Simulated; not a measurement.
Debugging a single point in a Gaussian basis of C2H5FGe, SMILES [F][GeH]1[CH2][CH2]1 (the Python package of the program (0.2.0)).

Script `c2h5fge_energy.py`:
```python
# -*- coding: utf-8 -*-
'''Single point of C2H5FGe.'''

import warnings

import dft as az
from ase import Atoms


def main():
    warnings.simplefilter('ignore', az.DeckWarning)

    atoms = Atoms(['F', 'Ge', 'C', 'C', 'H', 'H', 'H', 'H', 'H'], positions=[
        (-0.5871, -0.5276, -2.3154),
        (-0.18, 0.6073, -1.0326),
        (0.9124, -0.1903, 0.3696),
        (-0.4036, -0.3196, 0.6764),
        (-0.9354, 1.9453, -0.9036),
        (1.4481, -1.117, 0.0751),
        (1.5045, 0.5567, 1.0135),
        (-0.8346, -1.3443, 0.5587),
        (-0.8357, 0.3433, 1.5411),
    ])
    c2h5fge = az.Crystal.molecule_from_ase(atoms)

    model = (
        c2h5fge.calculation()
        .basis(gaussian='def2-SVPD')
        .correlation('mp2')
    )
    done = model.run()
    summary = done.report

    for key in ('converged', 'total_energy', 'reference_energy_ev', 'n_frozen', 'n_occupied', 'n_virtual'):
        print(f'{key:22s} {summary[key]}')

    parts = summary['correlation']
    for name in ('random_phase', 'coupled_cluster', 'perturbative'):
        if name in parts:
            print(f'{name:16s} {parts[name]["energy"]["hartree"]:12.7f} Ha')
    if 'second_order' in parts:
        pair = parts['second_order']
        print(f'MP2 same spin {pair["same_spin"]["hartree"]:.7f} Ha, opposite spin {pair["opposite_spin"]["hartree"]:.7f} Ha')

    state = summary['mean_field']['state']
    print(f'mean field: {state["energy"]["hartree"]:.7f} Ha, <S^2> = {abs(state["spin_squared"]):.4f}, stability: {state.get("stability", {}).get("kind")}')


if __name__ == '__main__':
    main()
```

Output of `python c2h5fge_energy.py`:
```text
converged              True
Traceback (most recent call last):
  File "c2h5fge_energy.py", line 50, in <module>
    main()
    ~~~~^^
  File "c2h5fge_energy.py", line 35, in main
    print(f'{key:22s} {summary[key]}')
                       ~~~~~~~^^^^^
KeyError: 'total_energy'
```

Why does it end like this?

The fault: the report has no such key (the free energy stands under free_energy_ev). The change:

```diff
--- before
+++ after
@@ -33,3 +33,3 @@
 
-    for key in ('converged', 'total_energy', 'reference_energy_ev', 'n_frozen', 'n_occupied', 'n_virtual'):
+    for key in ('converged', 'free_energy_ev', 'reference_energy_ev', 'n_frozen', 'n_occupied', 'n_virtual'):
         print(f'{key:22s} {summary[key]}')
```

After the fix:

```console
$ python c2h5fge_energy.py
converged              True
free_energy_ev         -61326.88291292928
reference_energy_ev    -61306.95539173482
n_frozen               12
n_occupied             [17, 17]
n_virtual              [112, 112]
MP2 same spin -0.1987687 Ha, opposite spin -0.5335542 Ha
mean field: -2252.9890553 Ha, <S^2> = 0.0000, stability: minimum
```

Total energies depend on the basis set; only differences at equal settings carry meaning. The geometry is a force-field or estimated start, not a minimum of this method, and the basis set is short of its limit. S² is that of the Hartree-Fock reference. Timing: 4.2 s on 1 thread of Arm Neoverse V2, with other jobs on the host, peak memory 0.38 GiB.
